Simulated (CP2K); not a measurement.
# GFN1-xTB run of CH5FOSn (SMILES [CH3][SnH]([OH])[F])

Aim: the energy change on altering one bond length of CH5FOSn at GFN1-xTB, from 2 runs. 

Program for the calculation: CP2K 2026.2.

2 further runs of the same task are left out: 2 set aside as unsound or not needed.

## (1) Starting point

The species is CH5FOSn (9 atoms), meant as a singlet with charge 0. SMILES: `[CH3][SnH]([OH])[F]`. The coordinates come from a PBE0-D4/def2-TZVP relaxation. This is one conformer, not always the lowest.

Bond lengths: C1–Sn2 2.120 Å, Sn2–O3 1.954 Å, Sn2–F4 1.928 Å, C1–H5 1.090 Å, C1–H6 1.090 Å, C1–H7 1.090 Å, Sn2–H8 1.697 Å, O3–H9 0.960 Å. Some angles: C1–Sn2–O3 112.2°, C1–Sn2–F4 104.4°, O3–Sn2–F4 104.6°, C1–Sn2–H8 121.5°, O3–Sn2–H8 105.6°, F4–Sn2–H8 107.3°, Sn2–C1–H5 109.8°, Sn2–C1–H6 110.0°, Sn2–C1–H7 108.7°, Sn2–O3–H9 113.8°.

## (2) A single-point energy at GFN1-xTB

File calc.inp:

```
&GLOBAL
  PROJECT calc
  RUN_TYPE ENERGY
  PRINT_LEVEL MEDIUM
&END GLOBAL
&FORCE_EVAL
  METHOD QUICKSTEP
  &DFT
    &QS
      METHOD XTB
      EPS_DEFAULT 1.0E-10
      &XTB
        GFN_TYPE 1
        CHECK_ATOMIC_CHARGES F
      &END XTB
    &END QS
    &POISSON
      PERIODIC NONE
      POISSON_SOLVER ANALYTIC
    &END POISSON
    &SCF
      SCF_GUESS ATOMIC
      EPS_SCF 1.0E-06
      MAX_SCF 40
      &OT
        MINIMIZER DIIS
        PRECONDITIONER FULL_ALL
      &END OT
      &OUTER_SCF
        EPS_SCF 1.0E-06
        MAX_SCF 10
      &END OUTER_SCF
    &END SCF
    &PRINT
      &MOMENTS
        PERIODIC F
        REFERENCE COM
        MAX_MOMENT 1
      &END MOMENTS
      &MO_CUBES
        NLUMO 5
        NHOMO -1
        WRITE_CUBE F
      &END MO_CUBES
      &HIRSHFELD OFF
      &END HIRSHFELD
    &END PRINT
  &END DFT
  &SUBSYS
    # vacuum box
    &CELL
      ABC 19.5 19.5 18.8
      PERIODIC NONE
    &END CELL
    &COORD
      UNIT bohr
      C     -0.6576247     2.4961392    -0.3261667
      Sn    -0.5124937    -1.4312786     0.4489989
      O      2.8863677    -2.5443273     1.3700514
      F     -1.1587801    -3.0160029    -2.7676929
      H     -2.5732401     3.0299869    -0.8613372
      H     -0.0823921     3.5628896     1.3388710
      H      0.6232317     2.9084775    -1.8851908
      H     -2.4730846    -2.7911255     2.5923263
      H      4.1152566    -2.3024423     0.0578256
    &END COORD
    &TOPOLOGY
      &CENTER_COORDINATES
      &END CENTER_COORDINATES
    &END TOPOLOGY
  &END SUBSYS
&END FORCE_EVAL
```

Command:

```sh
$ OMP_NUM_THREADS=1 cp2k.psmp calc.inp > calc.out
```

What it wrote:

```text
CP2K| version string:                                       CP2K version 2026.2
[...]
 GLOBAL| Method name                                                        CP2K
[...]
 GLOBAL| Run type                                                         ENERGY
[...]
                             - Atoms:                                          9
[...]
                             - Spherical basis functions:                     31
[...]
 Number of electrons:                                                         26
[...]
     1 OT DIIS     0.15E+00    0.0     0.11542773       -16.9605276885 -1.70E+01
[...]
    17 OT DIIS     0.15E+00    0.0     0.00000053       -17.1433024320 -2.39E-11
  *** SCF run converged in    17 steps ***
[...]
 TB_DIPOLE| Moment [Debye]         -0.79803567       2.81249213       1.35606093
 TB_DIPOLE| Derivative [a.u.]       0.00000000       0.00000000       0.00000000
[...]
 ENERGY| Total FORCE_EVAL ( QS ) energy [hartree]            -17.143302432041306
[...]
```

Run time: 1.6 s. Hardware: 1 thread of Intel Xeon at 2.70GHz, shared host; peak memory 0.2 GiB.

## (3) The distorted shape, same level

File molecule.inp:

```
&GLOBAL
 PROJECT_NAME molecule
 RUN_TYPE ENERGY
 PRINT_LEVEL MEDIUM
&END GLOBAL
&FORCE_EVAL
 METHOD QUICKSTEP
 &DFT
  CHARGE 0
  MULTIPLICITY 1
  &QS
   METHOD XTB
   EPS_DEFAULT 1.0E-10
   &XTB
    GFN_TYPE 1
    CHECK_ATOMIC_CHARGES F
   &END XTB
  &END QS
  &POISSON
   PERIODIC NONE
   POISSON_SOLVER ANALYTIC
  &END POISSON
  &SCF
   SCF_GUESS ATOMIC
   EPS_SCF 1.0E-06
   MAX_SCF 40
   &OT ON
    MINIMIZER DIIS
    PRECONDITIONER FULL_ALL
   &END OT
   &OUTER_SCF
    EPS_SCF 1.0E-06
    MAX_SCF 10
   &END OUTER_SCF
  &END SCF
  &PRINT
   &MOMENTS
    PERIODIC F
    REFERENCE COM
    MAX_MOMENT 1
   &END MOMENTS
   &MO_CUBES
    NLUMO 5
    NHOMO -1
    WRITE_CUBE F
   &END MO_CUBES
   &HIRSHFELD OFF
   &END HIRSHFELD
  &END PRINT
 &END DFT
 &SUBSYS
  &CELL
   ABC [angstrom] 19.5 19.7 19.3
   PERIODIC NONE
  &END CELL
  &COORD
   UNIT bohr
   C     -0.4637293     2.9715792     0.6388843
   Sn    -0.3185984    -0.9558386     1.4140499
   O      3.0802630    -2.0688873     2.3351024
   F     -1.1587801    -3.0160029    -2.7676929
   H     -2.3793447     3.5054268     0.1037138
   H      0.1115033     4.0383296     2.3039220
   H      0.8171270     3.3839175    -0.9201398
   H     -2.2791892    -2.3156855     3.5573773
   H      4.3091519    -1.8270023     1.0228766
  &END COORD
  &TOPOLOGY
   &CENTER_COORDINATES
   &END CENTER_COORDINATES
  &END TOPOLOGY
 &END SUBSYS
&END FORCE_EVAL
```

Command:

```sh
$ OMP_NUM_THREADS=1 cp2k.psmp molecule.inp > molecule.out
```

What it wrote:

```text
CP2K| version string:                                       CP2K version 2026.2
[...]
 GLOBAL| Method name                                                        CP2K
[...]
 GLOBAL| Run type                                                         ENERGY
[...]
                             - Atoms:                                          9
[...]
                             - Spherical basis functions:                     31
[...]
 Number of electrons:                                                         26
[...]
     1 OT DIIS     0.15E+00    0.0     0.12081656       -16.8755803076 -1.69E+01
[...]
    18 OT DIIS     0.15E+00    0.0     0.00000086       -17.0961858408 -1.64E-11
  *** SCF run converged in    18 steps ***
[...]
 TB_DIPOLE| Moment [Debye]         -0.30226314       4.11647707       3.25660558
 TB_DIPOLE| Derivative [a.u.]       0.00000000       0.00000000       0.00000000
[...]
 ENERGY| Total FORCE_EVAL ( QS ) energy [hartree]            -17.096185840835123
[...]
```

Run time: 1.5 s. Hardware: 1 thread of Intel Xeon at 2.70GHz, shared host; peak memory 0.2 GiB.

## (4) Results

At GFN1-xTB:

| quantity | value |
| --- | --- |
| first shape: total energy | -17.14330 Eh |
| first shape: dipole moment (from atomic charges alone) | 3.22 D |
| first shape: HOMO energy | -12.68 eV |
| first shape: dispersion energy | -5.91 kJ/mol |
| distorted shape: total energy | -17.09619 Eh |
| distorted shape: dipole moment (from atomic charges alone) | 5.26 D |
| distorted shape: HOMO energy | -11.70 eV |
| distorted shape: dispersion energy | -5.87 kJ/mol |
| energy change with the Sn2–F4 bond stretched from 1.928 to 2.507 Å | 1.282 eV |

With the Sn2–F4 bond stretched from 1.928 to 2.507 Å the energy rises by 1.28 eV (30 kcal/mol). The first shape isn't relaxed at this level, so the change isn't measured from a minimum. The dipole (first shape) comes from point charges on the atoms alone, without atomic dipoles, so it is partial. The dipole (distorted shape) comes from point charges on the atoms alone, without atomic dipoles, so it is partial.
